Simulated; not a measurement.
# B₂PH₃ClF: an energy map over two coordinates

How does the energy of B2ClFH3P, SMILES BPB(F)Cl change over two coordinates at once? A grid of runs gives the map.

Program: an electronic-structure code. Level of theory: RKS r2SCAN-D4/def2-SVP. These are calculated values, not measurements.

### 1 The starting structure

SMILES `BPB(F)Cl`, 8 atoms, charge 0, spin multiplicity 1.

Atoms are counted from 1 here; the program's logs count them from 0.

Bond lengths: B1–P2 1.839 Å, B1–H6 1.212 Å, B1–H7 1.212 Å, P2–B3 1.892 Å, P2–H8 1.424 Å, B3–F4 1.331 Å, B3–Cl5 1.760 Å. Angles: P2–B1–H6 118.9°, P2–B1–H7 117.7°, H6–B1–H7 123.1°, B1–P2–B3 116.5°, B1–P2–H8 114.3°, B3–P2–H8 108.7°, P2–B3–F4 120.5°, P2–B3–Cl5 120.4°, F4–B3–Cl5 119.0°.

Geometry (Å):

```mol
B2ClFH3P
  3D, bonds by distance, orders not assigned

  8  7  0  0  0  0  0  0  0  0999 V2000
   -0.1719    0.4408    1.5436 B   0  0
    0.0586   -0.7965    0.2031 P   0  0
    0.3528   -0.1128   -1.5368 B   0  0
   -0.1332   -0.7461   -2.6014 F   0  0
    1.3400    1.3248   -1.7751 Cl  0  0
   -0.8420    0.1424    2.5082 H   0  0
    0.4499    1.4778    1.4655 H   0  0
   -0.9621   -1.7875    0.1372 H   0  0
  1  2  8  0
  1  6  8  0
  1  7  8  0
  2  3  8  0
  2  8  8  0
  3  4  8  0
  3  5  8  0
M  END
```

This geometry comes from a loose relaxation at PBE in a small basis, which is not shown.

### 2 The minimum at this level

Contents of input.yaml:

```yaml
crystal:
  periodic: [false, false, false]
  atoms:
    - { symbol: B, position_ang: [-0.171915, 0.440776, 1.543551] }
    - { symbol: P, position_ang: [0.058625, -0.796544, 0.203103] }
    - { symbol: B, position_ang: [0.352752, -0.112833, -1.536792] }
    - { symbol: F, position_ang: [-0.133192, -0.746113, -2.601433] }
    - { symbol: Cl, position_ang: [1.340035, 1.324769, -1.775148] }
    - { symbol: H, position_ang: [-0.842023, 0.142417, 2.508247] }
    - { symbol: H, position_ang: [0.449871, 1.47783, 1.465454] }
    - { symbol: H, position_ang: [-0.962054, -1.787502, 0.137218] }
basis:
  gaussian: { orbitals: def2-SVP }
hamiltonian:
  xc: r2scan
  dispersion: d4
output:
  forces: true
relax:
  f_tol: 0.003
  max_steps: 120
```

Run with:

```
$ dft run input.yaml --threads 1 --pin off --max-ram 2560MiB --backend cpu --events-out ev --progress --plain --runs-dir out
```

The log of the run:

```text
Warning: RAYON_NUM_THREADS=1 ignored (pool sized by the plan → 1); use --threads N
The last accepted step is kept in <dir> (removed where the run ends without a failure and the disk answers)
Engine: dft, aarch64-unknown-linux-gnu
Functional definition: r2SCAN
  parameter k0 = 0.174
  parameter k1 = 0.065
  parameter a1 = 4.9479
  exchange = r2scan_x(k0 = k0, k1 = k1, a1 = a1)
  correlation = r2scan_c
1032 factors; their error is unknown
mean field evaluation 1: about -25915.8366 eV, gradient 3.2e1 eV
mean field evaluation 2: about -25912.9926 eV, gradient 4.8e1 eV
mean field evaluation 4: about -25918.6575 eV, gradient 3.5e0 eV
mean field evaluation 8: about -25918.6559 eV, gradient 9.1e-2 eV
mean field evaluation 16: about -25918.6559 eV, gradient 2.0e-5 eV
mean field -25918.65589281 eV, -952.4930357649 hartree, gradient 2.0e-5 eV, S^2 0.000000; 0 other end points of the search recorded, 0 dependent functions left out
the calculation of the forces begins
reference -25918.65590228 eV, -952.4930361129 hartree; 27, 27 occupied and 66, 66 virtual orbitals, 1032 factors
relax step   1: F+E_penalty+E_count = -25918.70222228 eV  Δ(F+E_penalty+E_count) = +0.000e0 eV  max|allowed force component| = 3.027e-1 eV/Å  Δτ_max = 0.0000 Å  (28 SCF iters, accepted)
these checks for a lower state are left out or cut short: starts, cluster_reference, orbital_swaps, neighbouring_geometries, increment
1032 factors; their error is unknown
mean field -25918.66085920 eV, -952.4932182764 hartree, gradient 1.2e-5 eV, S^2 0.000000; 0 other end points of the search recorded, 0 dependent functions left out
the calculation of the forces begins
reference -25918.66086866 eV, -952.4932186241 hartree; 27, 27 occupied and 66, 66 virtual orbitals, 1032 factors
relax step   2: F+E_penalty+E_count = -25918.70724307 eV  Δ(F+E_penalty+E_count) = -5.021e-3 eV  max|allowed force component| = 1.224e-1 eV/Å  Δτ_max = 0.0132 Å  (31 SCF iters, accepted)
these checks for a lower state are left out or cut short: starts, cluster_reference, orbital_swaps, neighbouring_geometries, increment
1032 factors; their error is unknown
mean field -25918.66126017 eV, -952.4932330116 hartree, gradient 1.2e-5 eV, S^2 0.000000; 0 other end points of the search recorded, 0 dependent functions left out
the calculation of the forces begins
reference -25918.66126963 eV, -952.4932333591 hartree; 27, 27 occupied and 66, 66 virtual orbitals, 1032 factors
relax step   3: F+E_penalty+E_count = -25918.70767294 eV  Δ(F+E_penalty+E_count) = -4.299e-4 eV  max|allowed force component| = 4.228e-2 eV/Å  Δτ_max = 0.0082 Å  (32 SCF iters, accepted)
these checks for a lower state are left out or cut short: starts, cluster_reference, orbital_swaps, neighbouring_geometries, increment
1032 factors; their error is unknown
mean field evaluation 32: about -25918.6964 eV, gradient 5.4e-4 eV
mean field -25918.66146873 eV, -952.4932406761 hartree, gradient 1.2e-5 eV, S^2 0.000000; 0 other end points of the search recorded, 0 dependent functions left out
the calculation of the forces begins
reference -25918.66147819 eV, -952.4932410236 hartree; 27, 27 occupied and 66, 66 virtual orbitals, 1032 factors
relax step   4: F+E_penalty+E_count = -25918.70788176 eV  Δ(F+E_penalty+E_count) = -2.088e-4 eV  max|allowed force component| = 2.126e-2 eV/Å  Δτ_max = 0.0074 Å  (32 SCF iters, accepted)
these checks for a lower state are left out or cut short: starts, cluster_reference, orbital_swaps, neighbouring_geometries, increment
1032 factors; their error is unknown
mean field -25918.66149517 eV, -952.4932416477 hartree, gradient 2.1e-5 eV, S^2 0.000000; 0 other end points of the search recorded, 0 dependent functions left out
the calculation of the forces begins
reference -25918.66150463 eV, -952.4932419953 hartree; 27, 27 occupied and 66, 66 virtual orbitals, 1032 factors
relax step   5: F+E_penalty+E_count = -25918.70790736 eV  Δ(F+E_penalty+E_count) = -2.560e-5 eV  max|allowed force component| = 3.636e-3 eV/Å  Δτ_max = 0.0054 Å  (25 SCF iters, accepted)
these checks for a lower state are left out or cut short: starts, cluster_reference, orbital_swaps, neighbouring_geometries, increment
1032 factors; their error is unknown
mean field -25918.66150029 eV, -952.4932418358 hartree, gradient 6.3e-6 eV, S^2 0.000000; 0 other end points of the search recorded, 0 dependent functions left out
the calculation of the forces begins
reference -25918.66150975 eV, -952.4932421834 hartree; 27, 27 occupied and 66, 66 virtual orbitals, 1032 factors
relax step   6: F+E_penalty+E_count = -25918.70791027 eV  Δ(F+E_penalty+E_count) = -2.917e-6 eV  max|allowed force component| = 5.124e-3 eV/Å  Δτ_max = 0.0014 Å  (24 SCF iters, accepted)
these checks for a lower state are left out or cut short: starts, cluster_reference, orbital_swaps, neighbouring_geometries, increment
1032 factors; their error is unknown
mean field -25918.66150120 eV, -952.4932418692 hartree, gradient 4.1e-5 eV, S^2 0.000000; 0 other end points of the search recorded, 0 dependent functions left out
the calculation of the forces begins
reference -25918.66151065 eV, -952.4932422167 hartree; 27, 27 occupied and 66, 66 virtual orbitals, 1032 factors
relax step   7: F+E_penalty+E_count = -25918.70791169 eV  Δ(F+E_penalty+E_count) = -1.412e-6 eV  max|allowed force component| = 3.573e-3 eV/Å  Δτ_max = 0.0007 Å  (21 SCF iters, accepted)
these checks for a lower state are left out or cut short: starts, cluster_reference, orbital_swaps, neighbouring_geometries, increment
1032 factors; their error is unknown
mean field -25918.66150430 eV, -952.4932419833 hartree, gradient 8.7e-5 eV, S^2 0.000000; 0 other end points of the search recorded, 0 dependent functions left out
the calculation of the forces begins
reference -25918.66151376 eV, -952.4932423308 hartree; 27, 27 occupied and 66, 66 virtual orbitals, 1032 factors
relax step   8: F+E_penalty+E_count = -25918.70791329 eV  Δ(F+E_penalty+E_count) = -1.604e-6 eV  max|allowed force component| = 2.086e-3 eV/Å  Δτ_max = 0.0012 Å  (21 SCF iters, accepted)
1032 factors; their error is unknown
mean field evaluation 64: about -25918.6931 eV, gradient 9.5e-1 eV
mean field -25918.66150430 eV, -952.4932419833 hartree, gradient 8.7e-5 eV, S^2 0.000000; 1 other end points of the search recorded, 0 dependent functions left out
the calculation of the forces begins
reference -25918.66151376 eV, -952.4932423308 hartree; 27, 27 occupied and 66, 66 virtual orbitals, 1032 factors
Total energy: -25918.70792275 eV, -952.4949478298 hartree
Atom 0 at    -0.167279     0.436418     1.539967 Å, force     0.000919     0.000463    -0.000142 eV/Å
Atom 1 at     0.055595    -0.801054     0.201009 Å, force    -0.000303    -0.000768     0.000477 eV/Å
Atom 2 at     0.352219    -0.115317    -1.531258 Å, force    -0.002086     0.001607    -0.000961 eV/Å
Atom 3 at    -0.117800    -0.749830    -2.591867 Å, force     0.000774    -0.000728     0.000486 eV/Å
Atom 4 at     1.321280     1.330123    -1.767301 Å, force     0.000481    -0.000368     0.000032 eV/Å
Atom 5 at    -0.833966     0.151150     2.500034 Å, force    -0.000648     0.000037    -0.000424 eV/Å
Atom 6 at     0.450345     1.465450     1.460621 Å, force     0.000257    -0.000065     0.000703 eV/Å
Atom 7 at    -0.968294    -1.774139     0.132996 Å, force     0.000606    -0.000178    -0.000170 eV/Å
Dipole moment:    -0.125534    -0.128440     0.081112 e Å
```

Run time: 58 s. Hardware: 1 thread of Arm Neoverse V1, shared host; peak memory 0.16 GiB.

Step by step:

```
step  energy from step 1 (eV)  largest force component (eV/Å)
   1                   0.0000                          0.3027
   2                  -0.0050                          0.1224
   3                  -0.0055                          0.0423
   4                  -0.0057                          0.0213
   5                  -0.0057                          0.0036
   6                  -0.0057                          0.0051
   7                  -0.0057                          0.0036
   8                  -0.0057                          0.0021
```

Bond lengths before and after, largest changes first:

```
  bond  before (Å)  after (Å)  change (Å)
 P2–H8       1.424      1.414      -0.010
 B1–H7       1.212      1.203      -0.009
 B1–H6       1.212      1.203      -0.009
 B3–F4       1.331      1.322      -0.008
 P2–B3       1.892      1.887      -0.006
B3–Cl5       1.760      1.756      -0.004
 B1–P2       1.839      1.837      -0.002
```

### 3 The grid

First coordinate, umbrella angle at B1 (between each of its bonds and their common axis; 90 is planar): 9 values from 66 to 114 °. Second coordinate, change of the bonds B1–P2, B1–H6, B1–H7, all alike: 9 values from −0.156 to 0.240 Å.

Nothing else is relaxed (all other coordinates rigid). Energies count from the relaxed molecule at the same level. Points are written as (first, second).

Below, 2 of the grid's runs; all are launched alike.

### 4 The run at (90°, −0.007 Å)

Contents of input.yaml:

```yaml
crystal:
  periodic: [false, false, false]
  atoms:
    - { symbol: B, position_ang: [-0.167279, 0.436418, 1.539967] }
    - { symbol: P, position_ang: [0.012811, -0.775357, 0.180804] }
    - { symbol: B, position_ang: [0.287468, -0.063069, -1.544356] }
    - { symbol: F, position_ang: [-0.210809, -0.672008, -2.607054] }
    - { symbol: Cl, position_ang: [1.272501, 1.372748, -1.772895] }
    - { symbol: H, position_ang: [-0.857844, 0.166747, 2.478679] }
    - { symbol: H, position_ang: [0.419544, 1.473948, 1.444881] }
    - { symbol: H, position_ang: [-1.025876, -1.732765, 0.114689] }
basis:
  gaussian: { orbitals: def2-SVP }
hamiltonian:
  xc: r2scan
  dispersion: d4
output:
  forces: true
```

Run with:

```
$ dft run input.yaml --threads 1 --pin off --max-ram 2560MiB --backend cpu --events-out ev --progress --plain --runs-dir out
```

The log of the run:

```text
Warning: RAYON_NUM_THREADS=1 ignored (pool sized by the plan → 1); use --threads N
[... 7 set-up lines as earlier in the session ...]
1032 factors; their error is unknown
mean field evaluation 1: about -25915.6802 eV, gradient 3.2e1 eV
mean field evaluation 2: about -25912.8468 eV, gradient 4.8e1 eV
mean field evaluation 4: about -25918.6551 eV, gradient 3.5e0 eV
mean field evaluation 8: about -25918.6538 eV, gradient 8.9e-2 eV
mean field evaluation 16: about -25918.6538 eV, gradient 1.9e-5 eV
mean field -25918.65382443 eV, -952.4929597533 hartree, gradient 1.9e-5 eV, S^2 0.000000; 0 other end points of the search recorded, 0 dependent functions left out
the calculation of the forces begins
reference -25918.65383387 eV, -952.4929601003 hartree; 27, 27 occupied and 66, 66 virtual orbitals, 1032 factors
Total energy: -25918.70028527 eV, -952.4946671576 hartree
Atom 0 at    -0.167279     0.436418     1.539967 Å, force    -0.233077     0.110001    -0.149571 eV/Å
Atom 1 at     0.012811    -0.775357     0.180804 Å, force     0.043064    -0.116492    -0.103915 eV/Å
Atom 2 at     0.287468    -0.063069    -1.544356 Å, force     0.016352    -0.003879     0.009696 eV/Å
Atom 3 at    -0.210809    -0.672008    -2.607054 Å, force    -0.005677    -0.000082     0.005820 eV/Å
Atom 4 at     1.272501     1.372748    -1.772895 Å, force     0.000134     0.001299    -0.000266 eV/Å
Atom 5 at    -0.857844     0.166747     2.478679 Å, force    -0.006957    -0.084075     0.185714 eV/Å
Atom 6 at     0.419544     1.473948     1.444881 Å, force     0.173986     0.100251     0.042885 eV/Å
Atom 7 at    -1.025876    -1.732765     0.114689 Å, force     0.012174    -0.007024     0.009637 eV/Å
Dipole moment:    -0.120328    -0.131443     0.086167 e Å
```

It took 5.3 s on 1 thread of Arm Neoverse V1, shared host; peak memory 0.14 GiB.

Energy on the map's scale: 0.7 kJ/mol.

### 5 Point (114°, −0.007 Å)

Contents of input.yaml:

```yaml
crystal:
  periodic: [false, false, false]
  atoms:
    - { symbol: B, position_ang: [-0.167279, 0.436418, 1.539967] }
    - { symbol: P, position_ang: [0.584096, -0.970857, 0.643772] }
    - { symbol: B, position_ang: [1.214309, -0.613138, -1.098021] }
    - { symbol: F, position_ang: [1.142381, -1.53913, -2.03918] }
    - { symbol: Cl, position_ang: [1.975853, 0.923573, -1.475726] }
    - { symbol: H, position_ang: [-0.414509, -0.006224, 2.623355] }
    - { symbol: H, position_ang: [0.752321, 1.188026, 1.678861] }
    - { symbol: H, position_ang: [-0.223072, -2.131333, 0.603217] }
basis:
  gaussian: { orbitals: def2-SVP }
hamiltonian:
  xc: r2scan
  dispersion: d4
output:
  forces: true
```

Run with:

```
$ dft run input.yaml --threads 1 --pin off --max-ram 2560MiB --backend cpu --events-out ev --progress --plain --runs-dir out
```

The log of the run:

```text
Warning: RAYON_NUM_THREADS=1 ignored (pool sized by the plan → 1); use --threads N
[... 7 set-up lines as earlier in the session ...]
1032 factors; their error is unknown
mean field evaluation 1: about -25914.2516 eV, gradient 3.4e1 eV
mean field evaluation 2: about -25910.3958 eV, gradient 5.1e1 eV
mean field evaluation 4: about -25917.6069 eV, gradient 2.9e0 eV
mean field evaluation 8: about -25917.5925 eV, gradient 1.2e-1 eV
mean field evaluation 16: about -25917.5925 eV, gradient 2.8e-5 eV
mean field -25917.59251602 eV, -952.4539573887 hartree, gradient 2.8e-5 eV, S^2 0.000000; 0 other end points of the search recorded, 0 dependent functions left out
the calculation of the forces begins
reference -25917.59252542 eV, -952.4539577339 hartree; 27, 27 occupied and 66, 66 virtual orbitals, 1032 factors
Total energy: -25917.63909750 eV, -952.4556692264 hartree
Atom 0 at    -0.167279     0.436418     1.539967 Å, force     2.626118    -1.550417     1.306511 eV/Å
Atom 1 at     0.584096    -0.970857     0.643772 Å, force    -0.677193     0.191988    -0.293667 eV/Å
Atom 2 at     1.214309    -0.613138    -1.098021 Å, force     0.015684    -0.153779    -0.303536 eV/Å
Atom 3 at     1.142381    -1.539130    -2.039180 Å, force     0.061185     0.028274    -0.078756 eV/Å
Atom 4 at     1.975853     0.923573    -1.475726 Å, force    -0.017745    -0.030335     0.015582 eV/Å
Atom 5 at    -0.414509    -0.006224     2.623355 Å, force    -1.552083     0.285612     0.230924 eV/Å
Atom 6 at     0.752321     1.188026     1.678861 Å, force    -0.465946     1.387695    -0.653691 eV/Å
Atom 7 at    -0.223072    -2.131333     0.603217 Å, force     0.009981    -0.159038    -0.223367 eV/Å
Dipole moment:    -0.138653    -0.133353    -0.007223 e Å
```

Run time: 5.2 s. Hardware: 1 thread of Arm Neoverse V1, shared host; peak memory 0.14 GiB.

On the map this point reads 103 kJ/mol.

### 6 Energy over the grid

81 points were computed. Energies in kJ/mol, from the relaxed molecule at the same level:

| change of the bonds B1–P2, B1–H6, B1–H7, all alike (Å) ↓, umbrella angle at B1 (between each of its bonds and their common axis; 90 is planar) (°) → | 66 | 72 | 78 | 84 | 90 | 96 | 102 | 108 | 114 |
| --- | --- | --- | --- | --- | --- | --- | --- | --- | --- |
| 0.240 | 254 | 206 | 170 | 146 | 135 | 137 | 152 | 180 | 220 |
| 0.191 | 214 | 164 | 127 | 103 | 92 | 94 | 110 | 139 | 180 |
| 0.141 | 179 | 128 | 90 | 65 | 54 | 57 | 73 | 103 | 146 |
| 0.092 | 153 | 101 | 62 | 36 | 25 | 28 | 45 | 76 | 121 |
| 0.042 | 137 | 83 | 43 | 18 | 6 | 9 | 27 | 59 | 105 |
| −0.007 | 135 | 80 | 39 | 12 | 1 | 4 | 22 | 55 | 103 |
| −0.057 | 149 | 93 | 51 | 24 | 12 | 16 | 35 | 69 | 118 |
| −0.106 | 184 | 126 | 84 | 57 | 45 | 48 | 68 | 103 | 153 |
| −0.156 | 246 | 188 | 144 | 116 | 104 | 108 | 128 | 164 | 216 |

The dipole moment (D) at each point:

```
change of the bonds B1–P2, B1–H6, B1–H7, all alike (Å) ↓, umbrella angle at B1 (between each of its bonds and their common axis; 90 is planar) (°) →    66    72    78    84    90    96   102   108   114
                                                                                                                                               0.240  1.21  1.21  1.17  1.11  1.05  1.02  1.00  0.99  1.00
                                                                                                                                               0.191  1.19  1.18  1.13  1.08  1.03  1.00  0.98  0.98  0.99
                                                                                                                                               0.141  1.17  1.15  1.10  1.05  1.01  0.98  0.97  0.97  0.98
                                                                                                                                               0.092  1.15  1.12  1.08  1.03  0.99  0.96  0.96  0.96  0.96
                                                                                                                                               0.042  1.13  1.10  1.05  1.00  0.97  0.95  0.94  0.95  0.94
                                                                                                                                              −0.007  1.11  1.08  1.03  0.98  0.95  0.93  0.93  0.93  0.92
                                                                                                                                              −0.057  1.10  1.06  1.01  0.97  0.94  0.92  0.92  0.91  0.90
                                                                                                                                              −0.106  1.08  1.04  0.99  0.95  0.92  0.91  0.90  0.89  0.88
                                                                                                                                              −0.156  1.06  1.02  0.98  0.94  0.91  0.89  0.88  0.87  0.85
```

### 7 Results

| quantity | value |
| --- | --- |
| lowest point | (90°, −0.007 Å), 0.7 kJ/mol |
| highest computed point | (66°, 0.240 Å), 253 kJ/mol above the lowest |
| dipole moment (D) | 0.85 at (114°, −0.156 Å) to 1.21 at (72°, 0.240 Å); 0.95 at the lowest point |
| time for the whole task | 9.7 min on 1 thread, shared host |

The lowest computed point is at (90°, −0.007 Å), 0.7 kJ/mol from the relaxed molecule at the same level. The grid is coarse, so the true minimum lies between grid points and may sit elsewhere than the lowest one. No other kind of well shows on this grid. The highest computed point, (66°, 0.240 Å), lies 253 kJ/mol above the lowest. Round the minimum the two coordinates are nearly uncoupled.
